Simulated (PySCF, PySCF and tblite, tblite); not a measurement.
# C₆H₉FO₂: conformers and averaged spectra, part 3 of 4

PySCF and tblite. Atoms count from 0.

### 12 Single-point energy, conformer 4: B3LYP/def2-SVP in benzene

Job settings and geometry (Å):

```
{"job": {"xc": "B3LYP", "basis": "def2-SVP", "solvent": "benzene", "kind": "sp"}, "charge": 0, "multiplicity": 1}
C      2.372888    -0.164697    -0.463433
C      1.096694    -0.845412     0.017071
C     -0.008449     0.159513     0.325926
F      0.425346     0.996855     1.349130
C     -0.509898     1.003965    -0.845867
O     -1.892191     1.233032    -0.637827
C     -2.436017     0.148997     0.073555
C     -1.304111    -0.526043     0.811997
O     -1.374533    -1.429284     1.591823
H      3.157523    -0.903867    -0.599806
H      2.706983     0.563300     0.271078
H      2.209748     0.346003    -1.409436
H      1.294264    -1.402907     0.935077
H      0.727256    -1.547031    -0.733347
H     -0.019636     1.976658    -0.891048
H     -0.352667     0.463117    -1.789671
H     -3.202676     0.519409     0.758428
H     -2.899283    -0.585291    -0.604675
```

The log of the run:

```text
coarse grid: 15360 points
cycle   1  E = -483.6391334171  dE =  1.304e+00  |g| = 1.092e+00  |ddm| = 4.537e+00
cycle   2  E = -482.9551591516  dE =  6.840e-01  |g| = 2.181e+00  |ddm| = 3.557e+00
cycle   3  E = -483.8526980888  dE = -8.975e-01  |g| = 2.522e-01  |ddm| = 2.669e+00
cycle   4  E = -483.8642008035  dE = -1.150e-02  |g| = 1.136e-01  |ddm| = 3.512e-01
cycle   5  E = -483.8663868318  dE = -2.186e-03  |g| = 2.864e-02  |ddm| = 1.208e-01
cycle   6  E = -483.8665632005  dE = -1.764e-04  |g| = 6.828e-03  |ddm| = 3.471e-02
cycle   7  E = -483.8665724825  dE = -9.282e-06  |g| = 1.731e-03  |ddm| = 6.921e-03
final grid: 149616 points
cycle   8  E = -483.9630073074  dE = -4.560e-05  |g| = 9.478e-03  |ddm| = 3.813e-02
cycle   9  E = -483.9629727524  dE =  3.456e-05  |g| = 1.642e-02  |ddm| = 2.337e-02
cycle  10  E = -483.9630251812  dE = -5.243e-05  |g| = 2.381e-03  |ddm| = 1.632e-02
cycle  11  E = -483.9630263260  dE = -1.145e-06  |g| = 3.446e-04  |ddm| = 2.342e-03
cycle  12  E = -483.9630263437  dE = -1.776e-08  |g| = 1.606e-04  |ddm| = 5.007e-04
cycle  13  E = -483.9630263487  dE = -4.958e-09  |g| = 2.590e-05  |ddm| = 1.697e-04
cycle  14  E = -483.9630263488  dE = -1.489e-10  |g| = 7.057e-06  |ddm| = 4.405e-05
converged SCF energy = -483.9630263488
```

Wall time 12 s (1 thread of Arm Neoverse V1, shared host); peak memory 0.67 GiB.

In short: HOMO -6.97 eV, LUMO -1.43 eV; dipole 2.60 D.

### 13 Shieldings, conformer 5: mPW1PW91/pcSseg-1 in benzene

Job settings and geometry (Å):

```
{"job": {"xc": "mPW1PW91", "basis": "pcSseg-1", "solvent": "benzene", "kind": "nmr", "pop": false}, "charge": 0, "multiplicity": 1}
C     -1.903073     0.188221     0.556461
C     -1.338443     0.030837    -0.849596
C      0.184062    -0.088722    -0.892066
F      0.539443    -0.429382    -2.195523
C      0.982800     1.141545    -0.461171
O      2.134264     0.687099     0.228440
C      1.863669    -0.563174     0.810847
C      0.729216    -1.193182     0.037660
O      0.314174    -2.310358     0.129934
H     -2.986202     0.259244     0.504013
H     -1.530073     1.087503     1.041556
H     -1.648437    -0.671372     1.171911
H     -1.630312     0.876610    -1.475934
H     -1.736649    -0.880697    -1.300402
H      1.320527     1.721518    -1.321465
H      0.378026     1.781111     0.194535
H      2.768803    -1.174096     0.779534
H      1.549446    -0.456387     1.861999
```

The log of the run:

```text
coarse grid: 15360 points
cycle   1  E = -483.8780416213  dE =  1.401e+00  |g| = 1.040e+00  |ddm| = 3.766e+00
cycle   2  E = -483.3665384984  dE =  5.115e-01  |g| = 1.972e+00  |ddm| = 2.326e+00
cycle   3  E = -484.0658950997  dE = -6.994e-01  |g| = 2.208e-01  |ddm| = 1.725e+00
cycle   4  E = -484.0741765032  dE = -8.281e-03  |g| = 9.884e-02  |ddm| = 2.335e-01
cycle   5  E = -484.0757230466  dE = -1.547e-03  |g| = 2.276e-02  |ddm| = 7.895e-02
cycle   6  E = -484.0758272571  dE = -1.042e-04  |g| = 6.126e-03  |ddm| = 2.096e-02
cycle   7  E = -484.0758346211  dE = -7.364e-06  |g| = 1.277e-03  |ddm| = 4.837e-03
final grid: 149616 points
cycle   8  E = -484.1616588628  dE = -4.915e-05  |g| = 1.179e-02  |ddm| = 3.139e-02
cycle   9  E = -484.1616081159  dE =  5.075e-05  |g| = 2.054e-02  |ddm| = 2.163e-02
cycle  10  E = -484.1616842251  dE = -7.611e-05  |g| = 2.331e-03  |ddm| = 1.465e-02
cycle  11  E = -484.1616852578  dE = -1.033e-06  |g| = 3.998e-04  |ddm| = 1.758e-03
cycle  12  E = -484.1616852804  dE = -2.251e-08  |g| = 1.803e-04  |ddm| = 4.545e-04
cycle  13  E = -484.1616852865  dE = -6.134e-09  |g| = 2.583e-05  |ddm| = 1.465e-04
cycle  14  E = -484.1616852866  dE = -1.426e-10  |g| = 6.300e-06  |ddm| = 3.077e-05
converged SCF energy = -484.1616852866

GIAO shielding tensors (ppm)
atom      isotropic    diamagn.    paramagn.     s11        s22        s33       span
  0 C      175.531     250.189     -74.658    168.928    170.878    186.787     17.860
  1 C      157.203     247.509     -90.307    138.451    161.690    171.467     33.016
  2 C       87.645     249.187    -161.541     54.873     87.837    120.227     65.354
  3 F      344.810     475.384    -130.574    297.679    348.369    388.382     90.703
  4 C      107.875     248.213    -140.338     75.417     97.551    150.657     75.240
  5 O      325.954     395.377     -69.423    245.459    345.920    386.481    141.022
  6 C      109.359     250.163    -140.805     90.634    102.574    134.867     44.233
  7 C      -37.384     251.780    -289.164   -108.226    -68.228     64.301    172.527
  8 O     -304.239     400.283    -704.522   -928.358   -390.924    406.566   1334.924
  9 H       30.535      28.276       2.259     25.911     27.340     38.355     12.444
 10 H       31.065      31.367      -0.302     26.261     30.407     36.527     10.267
 11 H       31.051      31.499      -0.448     26.427     30.589     36.138      9.711
 12 H       29.916      30.577      -0.661     25.831     28.818     35.100      9.269
 13 H       29.501      30.851      -1.351     25.415     28.186     34.901      9.486
 14 H       26.989      29.364      -2.375     23.413     26.823     30.730      7.317
 15 H       27.253      31.274      -4.021     22.761     28.167     30.831      8.069
 16 H       27.048      27.262      -0.214     23.193     26.035     31.915      8.722
 17 H       27.642      29.108      -1.466     24.257     26.062     32.606      8.349
```

Wall time 30 s (1 thread of Arm Neoverse V1, shared host); peak memory 0.99 GiB.

Key values: HOMO -7.42 eV, LUMO -1.45 eV; dipole 3.08 D.

### 14 Single-point energy, conformer 5: B3LYP/def2-SVP in benzene

The job, as its differences from that of step 13:

```diff
@@ -1,2 +1,2 @@
-{"job": {"xc": "mPW1PW91", "basis": "pcSseg-1", "solvent": "benzene", "kind": "nmr", "pop": false}, "charge": 0, "multiplicity": 1}
+{"job": {"xc": "B3LYP", "basis": "def2-SVP", "solvent": "benzene", "kind": "sp"}, "charge": 0, "multiplicity": 1}
 C     -1.903073     0.188221     0.556461
```

The log of the run:

```text
coarse grid: 15360 points
cycle   1  E = -483.6366914668  dE =  1.304e+00  |g| = 1.092e+00  |ddm| = 4.538e+00
cycle   2  E = -482.9515274887  dE =  6.852e-01  |g| = 2.183e+00  |ddm| = 3.589e+00
cycle   3  E = -483.8491890813  dE = -8.977e-01  |g| = 2.579e-01  |ddm| = 2.685e+00
cycle   4  E = -483.8613531762  dE = -1.216e-02  |g| = 1.121e-01  |ddm| = 3.592e-01
cycle   5  E = -483.8634660039  dE = -2.113e-03  |g| = 2.933e-02  |ddm| = 1.198e-01
cycle   6  E = -483.8636500618  dE = -1.841e-04  |g| = 6.871e-03  |ddm| = 3.474e-02
cycle   7  E = -483.8636595723  dE = -9.511e-06  |g| = 1.639e-03  |ddm| = 7.048e-03
final grid: 149616 points
cycle   8  E = -483.9606786044  dE = -4.949e-05  |g| = 9.203e-03  |ddm| = 4.169e-02
cycle   9  E = -483.9606462095  dE =  3.239e-05  |g| = 1.593e-02  |ddm| = 2.237e-02
cycle  10  E = -483.9606953528  dE = -4.914e-05  |g| = 2.275e-03  |ddm| = 1.587e-02
cycle  11  E = -483.9606963866  dE = -1.034e-06  |g| = 3.803e-04  |ddm| = 2.283e-03
cycle  12  E = -483.9606964092  dE = -2.256e-08  |g| = 1.558e-04  |ddm| = 5.530e-04
cycle  13  E = -483.9606964139  dE = -4.709e-09  |g| = 2.644e-05  |ddm| = 1.679e-04
cycle  14  E = -483.9606964141  dE = -1.554e-10  |g| = 7.375e-06  |ddm| = 4.805e-05
converged SCF energy = -483.9606964141
```

Run time: 12 s. Hardware: 1 thread of Arm Neoverse V1, shared host; peak memory 0.66 GiB.

Key values: HOMO -6.95 eV, LUMO -1.48 eV; dipole 2.80 D.

### 15 Shieldings, conformer 6: mPW1PW91/pcSseg-1 in benzene

Job settings and geometry (Å):

```
{"job": {"xc": "mPW1PW91", "basis": "pcSseg-1", "solvent": "benzene", "kind": "nmr", "pop": false}, "charge": 0, "multiplicity": 1}
C     -2.271698     0.623239     0.419078
C     -1.265316     0.048577    -0.571348
C     -0.007126    -0.486343     0.115106
F     -0.383231    -1.383932     1.107020
C      0.983917    -1.169685    -0.833700
O      2.288566    -0.885647    -0.367412
C      2.275055     0.360928     0.280992
C      0.864180     0.608041     0.767358
O      0.496412     1.486996     1.489582
H     -3.159829     0.956714    -0.111122
H     -1.844197     1.466232     0.954162
H     -2.560449    -0.135076     1.141903
H     -0.963226     0.813638    -1.289436
H     -1.719536    -0.779738    -1.121149
H      0.861406    -2.253423    -0.836153
H      0.850730    -0.782203    -1.853851
H      2.992157     0.342357     1.104626
H      2.553427     1.175642    -0.407314
```

The log of the run:

```text
coarse grid: 15360 points
cycle   1  E = -483.8772934316  dE =  1.403e+00  |g| = 1.042e+00  |ddm| = 3.767e+00
cycle   2  E = -483.3647650586  dE =  5.125e-01  |g| = 1.973e+00  |ddm| = 2.267e+00
cycle   3  E = -484.0669211879  dE = -7.022e-01  |g| = 2.177e-01  |ddm| = 1.668e+00
cycle   4  E = -484.0748716174  dE = -7.950e-03  |g| = 1.007e-01  |ddm| = 2.304e-01
cycle   5  E = -484.0764864482  dE = -1.615e-03  |g| = 2.240e-02  |ddm| = 7.905e-02
cycle   6  E = -484.0765873953  dE = -1.009e-04  |g| = 6.069e-03  |ddm| = 2.065e-02
cycle   7  E = -484.0765946326  dE = -7.237e-06  |g| = 1.279e-03  |ddm| = 4.797e-03
final grid: 149616 points
cycle   8  E = -484.1619082904  dE = -4.260e-05  |g| = 1.129e-02  |ddm| = 3.080e-02
cycle   9  E = -484.1618622833  dE =  4.601e-05  |g| = 1.960e-02  |ddm| = 2.098e-02
cycle  10  E = -484.1619316165  dE = -6.933e-05  |g| = 2.265e-03  |ddm| = 1.369e-02
cycle  11  E = -484.1619325989  dE = -9.824e-07  |g| = 3.355e-04  |ddm| = 1.650e-03
cycle  12  E = -484.1619326130  dE = -1.410e-08  |g| = 1.826e-04  |ddm| = 4.156e-04
cycle  13  E = -484.1619326194  dE = -6.390e-09  |g| = 1.741e-05  |ddm| = 1.488e-04
cycle  14  E = -484.1619326194  dE = -6.344e-11  |g| = 7.263e-06  |ddm| = 2.304e-05
converged SCF energy = -484.1619326194

GIAO shielding tensors (ppm)
atom      isotropic    diamagn.    paramagn.     s11        s22        s33       span
  0 C      178.430     246.218     -67.788    171.354    177.124    186.812     15.459
  1 C      154.312     249.197     -94.886    139.386    155.865    167.685     28.299
  2 C       91.784     249.442    -157.658     58.129     90.359    126.864     68.734
  3 F      370.874     477.428    -106.554    313.768    384.451    414.404    100.636
  4 C      103.084     247.370    -144.286     72.740     93.326    143.185     70.445
  5 O      318.490     395.568     -77.079    242.894    331.369    381.206    138.313
  6 C      109.541     250.599    -141.058     88.338    102.101    138.183     49.845
  7 C      -37.059     251.232    -288.291   -105.245    -68.646     62.713    167.958
  8 O     -307.753     400.859    -708.611   -927.064   -385.554    389.360   1316.424
  9 H       30.879      28.001       2.877     26.057     28.219     38.361     12.304
 10 H       29.567      30.509      -0.942     23.276     29.096     36.328     13.052
 11 H       30.373      29.922       0.450     25.590     29.581     35.948     10.358
 12 H       30.309      32.201      -1.892     25.648     30.254     35.024      9.376
 13 H       29.724      31.371      -1.647     24.387     29.923     34.862     10.474
 14 H       26.962      29.455      -2.492     23.479     27.053     30.355      6.876
 15 H       27.609      30.669      -3.060     22.578     29.215     31.035      8.457
 16 H       27.062      27.488      -0.426     23.412     25.942     31.831      8.419
 17 H       27.511      28.479      -0.968     23.725     26.229     32.579      8.854
```

Run time: 29 s. Hardware: 1 thread of Arm Neoverse V1, shared host; peak memory 1.1 GiB.

In short: HOMO -7.36 eV, LUMO -1.41 eV; dipole 2.86 D.

### 16 Single-point energy, conformer 6: B3LYP/def2-SVP in benzene

The job, as its differences from that of step 15:

```diff
@@ -1,2 +1,2 @@
-{"job": {"xc": "mPW1PW91", "basis": "pcSseg-1", "solvent": "benzene", "kind": "nmr", "pop": false}, "charge": 0, "multiplicity": 1}
+{"job": {"xc": "B3LYP", "basis": "def2-SVP", "solvent": "benzene", "kind": "sp"}, "charge": 0, "multiplicity": 1}
 C     -2.271698     0.623239     0.419078
```

The log of the run:

```text
coarse grid: 15360 points
cycle   1  E = -483.6383441213  dE =  1.306e+00  |g| = 1.090e+00  |ddm| = 4.521e+00
cycle   2  E = -482.9570255484  dE =  6.813e-01  |g| = 2.176e+00  |ddm| = 3.344e+00
cycle   3  E = -483.8512509178  dE = -8.942e-01  |g| = 2.536e-01  |ddm| = 2.494e+00
cycle   4  E = -483.8628802695  dE = -1.163e-02  |g| = 1.137e-01  |ddm| = 3.420e-01
cycle   5  E = -483.8650653402  dE = -2.185e-03  |g| = 2.867e-02  |ddm| = 1.153e-01
cycle   6  E = -483.8652420282  dE = -1.767e-04  |g| = 6.788e-03  |ddm| = 3.371e-02
cycle   7  E = -483.8652513523  dE = -9.324e-06  |g| = 1.591e-03  |ddm| = 7.029e-03
final grid: 149616 points
cycle   8  E = -483.9617286288  dE = -4.485e-05  |g| = 8.743e-03  |ddm| = 4.281e-02
cycle   9  E = -483.9617005564  dE =  2.807e-05  |g| = 1.493e-02  |ddm| = 2.033e-02
cycle  10  E = -483.9617439589  dE = -4.340e-05  |g| = 2.245e-03  |ddm| = 1.389e-02
cycle  11  E = -483.9617449722  dE = -1.013e-06  |g| = 3.174e-04  |ddm| = 2.134e-03
cycle  12  E = -483.9617449865  dE = -1.435e-08  |g| = 1.554e-04  |ddm| = 4.444e-04
cycle  13  E = -483.9617449912  dE = -4.685e-09  |g| = 2.012e-05  |ddm| = 1.579e-04
cycle  14  E = -483.9617449913  dE = -8.754e-11  |g| = 8.122e-06  |ddm| = 3.347e-05
converged SCF energy = -483.9617449913
```

Wall time 12 s (1 thread of Arm Neoverse V1, shared host); peak memory 0.66 GiB.

In short: HOMO -6.91 eV, LUMO -1.46 eV; dipole 2.60 D.

### 17 Boltzmann average: properties at mPW1PW91/pcSseg-1 in benzene

Job settings and geometry (Å):

```
{"job": {"study": "conf", "smiles": "CC[C@@]1(F)COCC1=O", "search": {"seed": 108, "n_embed": 90, "ff_keep": 18, "window": 3.0, "nmax": 6, "temps": [200, 250, 298.15, 350, 400], "t_ref": 298.15, "order": 0.001}, "level": {"nmr": {"xc": "mPW1PW91", "basis": "pcSseg-1", "solvent": "benzene"}, "sp": {"xc": "B3LYP", "basis": "def2-SVP", "solvent": "benzene"}}, "kind": "conf"}, "charge": 0, "multiplicity": 1}
C      2.372034     0.011191     0.348087
C      1.017979     0.703272     0.453278
C     -0.012165     0.131280    -0.524870
F      0.487862     0.206009    -1.812599
C     -0.494260    -1.291375    -0.219840
O     -1.645883    -1.148965     0.586950
C     -2.347017    -0.008820     0.149632
C     -1.319656     0.940476    -0.426224
O     -1.474014     2.083672    -0.738875
H      2.739261     0.059872    -0.673709
H      2.307424    -1.032940     0.644070
H      3.087118     0.507949     0.998268
H      1.130648     1.765336     0.223668
H      0.613419     0.607039     1.462758
H     -0.735401    -1.795803    -1.166893
H      0.222023    -1.891810     0.338622
H     -3.066325    -0.260713    -0.645975
H     -2.891806     0.420649     0.991995
```

The log of the run:

```text
conformer  sym    E(xTB)   E(DFT)   G(298.15 K)  weight  dipole/D
    1     C1      0.000    0.030    0.227   0.2058    2.251
    2     C1      0.432    0.004    0.105   0.2530    2.117
    3     C1      0.592    0.000    0.000   0.3019    2.189
    4     C1      1.344    0.529    0.360   0.1645    2.604
    5     C1      1.504    1.515    1.306   0.0333    2.800
    6     C1      1.949    1.256    1.176   0.0415    2.596

mean shielding (ppm) by class
class atoms           200 K      250 K   298.15 K      350 K      400 K
  0 C  0            177.488    177.463    177.441    177.422    177.406
  1 C  1            154.227    154.276    154.322    154.365    154.402
  2 C  2             88.325     88.381     88.429     88.473     88.508
  3 F  3            373.271    372.611    372.059    371.548    371.127
  4 C  4            107.756    107.604    107.487    107.385    107.306
  5 O  5            321.926    321.863    321.824    321.798    321.781
  6 C  6            110.416    110.396    110.375    110.354    110.335
  7 C  7            -36.932    -36.939    -36.946    -36.953    -36.959
  8 O  8           -298.241   -298.464   -298.666   -298.864   -299.033
  9 H  9,10,11       30.597     30.598     30.599       30.6       30.6
 10 H  12            29.771     29.772     29.775     29.779     29.783
 11 H  13            29.933     29.938     29.939     29.938     29.936
 12 H  14            27.317     27.296     27.278     27.263     27.251
 13 H  15            27.284     27.296     27.305     27.313     27.319
 14 H  16            27.321     27.306     27.293     27.282     27.273
 15 H  17            27.426     27.433     27.439     27.445     27.449
```

The search (ETKDG and KDG, MMFF94s, GFN2-xTB) embedded 90 structures, kept 6 distinct ones after the force field and 6 after xTB; 6 were carried on (window 3.0 kcal/mol at the search's own energies). Energies: B3LYP/def2-SVP in benzene with D3(BJ).

The conformers at 298 K:

| no. | group | mirror pair | ΔE xTB | ΔE DFT | ΔG | weight (%) | μ (D) | C0–C1–C2–F3 (°) | A, B, C (GHz) |
| --- | --- | --- | --- | --- | --- | --- | --- | --- | --- |
| 1 | C1 | no | 0.00 | 0.03 | 0.23 | 20.6 | 2.25 | 175 | 1.82, 1.64, 1.52 |
| 2 | C1 | no | 0.43 | 0.00 | 0.10 | 25.3 | 2.12 | 58 | 2.29, 1.49, 1.27 |
| 3 | C1 | no | 0.59 | 0.00 | 0.00 | 30.2 | 2.19 | -56 | 2.31, 1.45, 1.18 |
| 4 | C1 | no | 1.34 | 0.53 | 0.36 | 16.4 | 2.60 | -62 | 2.42, 1.42, 1.14 |
| 5 | C1 | no | 1.50 | 1.51 | 1.31 | 3.3 | 2.80 | 171 | 2.00, 1.52, 1.40 |
| 6 | C1 | no | 1.95 | 1.26 | 1.18 | 4.1 | 2.60 | 53 | 2.53, 1.46, 1.17 |

Energies in kcal/mol. ΔG holds xTB vibrations and rotation, symmetry numbers and mirror pairs.

Weights (%) by temperature:

| no. | 200 K | 250 K | 298 K | 350 K | 400 K |
| --- | --- | --- | --- | --- | --- |
| 3 | 34.6 | 32.1 | 30.2 | 28.5 | 27.2 |
| 2 | 28.0 | 26.5 | 25.3 | 24.2 | 23.4 |
| 1 | 21.5 | 21.1 | 20.6 | 20.1 | 19.7 |
| 4 | 13.0 | 15.1 | 16.4 | 17.4 | 18.0 |
| 6 | 1.8 | 3.0 | 4.1 | 5.3 | 6.3 |
| 5 | 1.2 | 2.3 | 3.3 | 4.4 | 5.4 |

How the weights hang on the way they are made:

| scheme | 3 | 2 | 1 | 4 | 6 | 5 | mean μ (D) |
| --- | --- | --- | --- | --- | --- | --- | --- |
| DFT free energy | 30 | 25 | 21 | 16 | 4 | 3 | 2.29 |
| DFT energy, symmetry counted | 28 | 28 | 27 | 12 | 3 | 2 | 2.26 |
| DFT energy alone | 28 | 28 | 27 | 12 | 3 | 2 | 2.26 |
| xTB energy, symmetry counted | 18 | 23 | 48 | 5 | 2 | 4 | 2.25 |
| xTB free energy | 21 | 23 | 40 | 8 | 2 | 6 | 2.28 |
| lowest conformer only | 100 | 0 | 0 | 0 | 0 | 0 | 2.19 |
| equal weights | 17 | 17 | 17 | 17 | 17 | 17 | 2.43 |
| conformers found from three starts alone | 0 | 0 | 0 | 0 | 55 | 45 | 2.69 |

Shifts against references run at the same level (1H TMS 31.75, 13C TMS 186.5 ppm of shielding), by class of atoms, at 298 K:

| atoms | environment | no. 3 | no. 2 | no. 1 | average |
| --- | --- | --- | --- | --- | --- |
| C7 | ketone carbonyl carbon | 223.7 | 222.2 | 224.6 | 223.4 |
| C2 | fully substituted sp3 carbon bonded to F, α to a carbonyl | 98.7 | 97.8 | 98.3 | 98.0 |
| C4 | sp3 CH2 bonded to O | 75.6 | 80.6 | 79.6 | 79.0 |
| C6 | sp3 CH2 bonded to O, α to a carbonyl | 75.4 | 76.5 | 76.6 | 76.1 |
| C1 | sp3 CH2 | 30.8 | 33.5 | 33.9 | 32.1 |
| C0 | methyl carbon | 9.0 | 8.6 | 9.0 | 9.0 |
| H14 | hydrogen on an sp3 CH2 bonded to O | 4.20 | 4.45 | 4.51 | 4.48 |
| H16 | hydrogen on an sp3 CH2 bonded to O, α to a carbonyl | 4.35 | 4.38 | 4.41 | 4.46 |
| H15 | hydrogen on an sp3 CH2 bonded to O | 4.64 | 4.33 | 4.58 | 4.45 |
| H17 | hydrogen on an sp3 CH2 bonded to O, α to a carbonyl | 4.36 | 4.39 | 4.29 | 4.32 |
| H12 | hydrogen on an sp3 CH2 | 2.05 | 1.82 | 1.94 | 1.98 |
| H13 | hydrogen on an sp3 CH2 | 1.52 | 2.10 | 2.29 | 1.82 |
| H9, H10, H11 | hydrogen on a methyl carbon | 1.21 | 1.24 | 0.97 | 1.16 |
| F3 | fluorine on an sp3 carbon | 378.1 (σ) | 384.2 (σ) | 356.5 (σ) | 372.1 (σ) |
| O8 | ketone oxygen | -289.5 (σ) | -306.6 (σ) | -301.5 (σ) | -298.7 (σ) |
| O5 | ether oxygen | 323.8 (σ) | 322.7 (σ) | 318.5 (σ) | 321.8 (σ) |

Effective distances for nuclear Overhauser effects, ⟨r⁻⁶⟩^(−1/6) over all pairs of two classes (Å): H12···H13 1.77; H16···H17 1.78; H14···H15 1.79; H9···H12 2.61; H9···H13 2.61; H13···H15 2.71; H12···H15 2.90; H9···H15 2.95.

[end of part 3 of 4]
